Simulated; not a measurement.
# HfPbO3: what a guessed cell relaxes into, part 3 of 3

Where does this trial cell of HfPbO3 go when cell and atoms are let free?

DFT PBE, scalar-relativistic, plane waves, PAW. Earlier steps stand in the parts before.

### Step 4. Final relaxation

The end of the coarse run is made exact in the group found at a tolerance of 0.06 Å and reduced to its primitive cell.

The input, input.yaml:

```yaml
crystal:
  lattice:
    - [4.4864066036, 0.0, 0.0]
    - [0.0, 4.4864066036, 0.0]
    - [0.0, 0.0, 5.0267393041]
  atoms:
    - { symbol: Hf, position: [0.5, 0.5, 0.5] }
    - { symbol: Pb, position: [0.0, 0.0, 0.5] }
    - { symbol: O, position: [0.5, 0.5, 0.8718698422] }
    - { symbol: O, position: [0.5, 0.5, 0.1281301578] }
    - { symbol: O, position: [0.0, 0.0, 0.0] }
basis:
  ecutwfc: 420
kpoints:
  mp_grid: { grid: [8, 8, 8] }
hamiltonian:
  xc: pbe
scf:
  occupations: { method: gaussian, width: 0.1 }
output:
  forces: true
  stress: true
  eigenvalues: true
relax:
  adjacent_minimum: "off"
  f_tol: 0.01
  max_steps: 80
  cell: { stress_tol: 0.05 }
```

Command:

```sh
> dft run input.yaml --threads 1 --pin off --max-ram 2560MiB --backend cpu --events-out ev --progress --plain --runs-dir out
```

Standard output, cut to the lines that bear on the results:

```text
Warning: RAYON_NUM_THREADS=1 ignored (pool sized by the plan → 1); use --threads N
[...]
Pseudopotentials: kind: paw
Pseudopotential: Hf, paw, valence charge 26, recommended cutoff 420 eV (normal), Hf.paw
Pseudopotential: Pb, paw, valence charge 14, recommended cutoff 420 eV (normal), Pb.paw
Pseudopotential: O, paw, valence charge 6, recommended cutoff 420 eV (normal), O.paw
Functional definition: PBE
[...]
Crystal: 5 atoms, lattice volume = 101.177 Å³
[...]
  cell:  # Å, volume = 101.6556 Å³
    - [4.496909696767023, 0.0, 0.0]
    - [0.0, 4.496909696767023, 0.0]
    - [0.0, 0.0, 5.026929186998143]
  atoms:
    - { symbol: Hf, position: [0.5, 0.5, 0.5] }
    - { symbol: Pb, position: [-1.070943105855999e-36, 1.686705096534571e-38, 0.5] }
    - { symbol: O, position: [0.5, 0.5, 0.8718364300881326] }
    - { symbol: O, position: [0.5, 0.5, 0.1281635699118672] }
    - { symbol: O, position: [-3.189673967990328e-37, -6.697693053229511e-38, 0.0] }
```

Run time: 83 s. Hardware: 1 thread of Arm Neoverse V2, shared host; peak memory 0.51 GiB.

Relaxation path:

| step | energy from step 1 (eV/cell) | largest force component (eV/Å) | pressure (GPa) | volume (Å³) |
| --- | --- | --- | --- | --- |
| 1 | 0.0000 | 0.0085 | 0.16 | 101.18 |
| 2 | 0.0033 | 0.0390 | -0.19 | 102.28 |
| 3 | 0.0010 | 0.0101 | 0.00 | 101.66 |
| 4 | 0.0010 | 0.0037 | 0.00 | 101.66 |
| 5 | -0.0004 | 0.0038 | 0.02 | 101.66 |

Step 1 is the start. Step 5 repeats the geometry before it on a plane-wave basis chosen anew for that cell, so its energy need not be comparable with the rows above. Step 2 was tried and not accepted.

|  | before | after | change |
| --- | --- | --- | --- |
| a (Å) | 4.486 | 4.497 | +0.2 % |
| b (Å) | 4.486 | 4.497 | +0.2 % |
| c (Å) | 5.027 | 5.027 | 0.0 % |
| volume (Å³/atom) | 20.24 | 20.33 | +0.5 % |
| shortest distance (Å) | 1.288 | 1.289 | 0.0 % |
| space group (0.01 Å) | P4/mmm | P4/mmm | same |

Forces and stress were held to the start's 16 operations: a distortion of lower symmetry was not tested.

### Step 5. A run with other settings

Changes to input.yaml since step 4:

```diff
@@ -6,3 +6,3 @@
   atoms:
-    - { symbol: Hf, position: [0.5, 0.5, 0.5] }
+    - { symbol: Hf, position: [0.5, 0.5, 0.5], spin: 2.0 }
     - { symbol: Pb, position: [0.0, 0.0, 0.5] }
@@ -19,6 +19,7 @@
   occupations: { method: gaussian, width: 0.1 }
+  max_iter: 100
 output:
   forces: true
+  eigenvalues: true
   stress: true
-  eigenvalues: true
 relax:
```

Command:

```sh
> dft run input.yaml --threads 1 --pin off --max-ram 2560MiB --backend cpu --events-out ev --progress --plain --runs-dir out
```

Standard output:

```text
Error: inconsistent input (magnetization.spin_polarized): false but per-atom `spin:`, `per_species`, `initial_magnetization`, `magnetic_field`, or `spin_locking` is set
```

It took 0.02 s on 1 thread of Arm Neoverse V2, shared host; peak memory 0.031 GiB.

### Step 6. Why it ended so

The run ended at the input check. The line that matters: «inconsistent input (magnetization.spin_polarized): false but per-atom `spin:`, `per_species`, `initial_magnetization`, `magnetic_field`, or `spin_locking` is set»

Starting moments are given, but spin polarisation is off.

What to do: make the spin settings agree.

### Step 7. Results

The summary covers parts 1 to 3. Changes of volume or cell count from the first structure of part 1.

| quantity | value |
| --- | --- |
| symmetry at the end (tolerance 0.05 Å) | space group P4/mmm (No. 123) |
| conventional cell | a = 4.497 Å, b = 4.497 Å, c = 5.027 Å, α = 90.00°, β = 90.00°, γ = 90.00° |
| volume | 20.33 Å³/atom |
| energy over the elements (uncorrected; H, N, O, F and Cl as molecules) | -0.28 eV/atom |
| gap on the mesh | none (metal) |

In words: The space group P4/mmm (No. 123) is kept, and the volume per atom grows by 11.3 % from the first guess. A negative formation energy is needed for stability but isn't enough; other structures and compounds were not set against it here. No finished test with a distortion of lower symmetry is shown, so the end may be a saddle point. Spin-orbit coupling is left out for Hf, Pb.
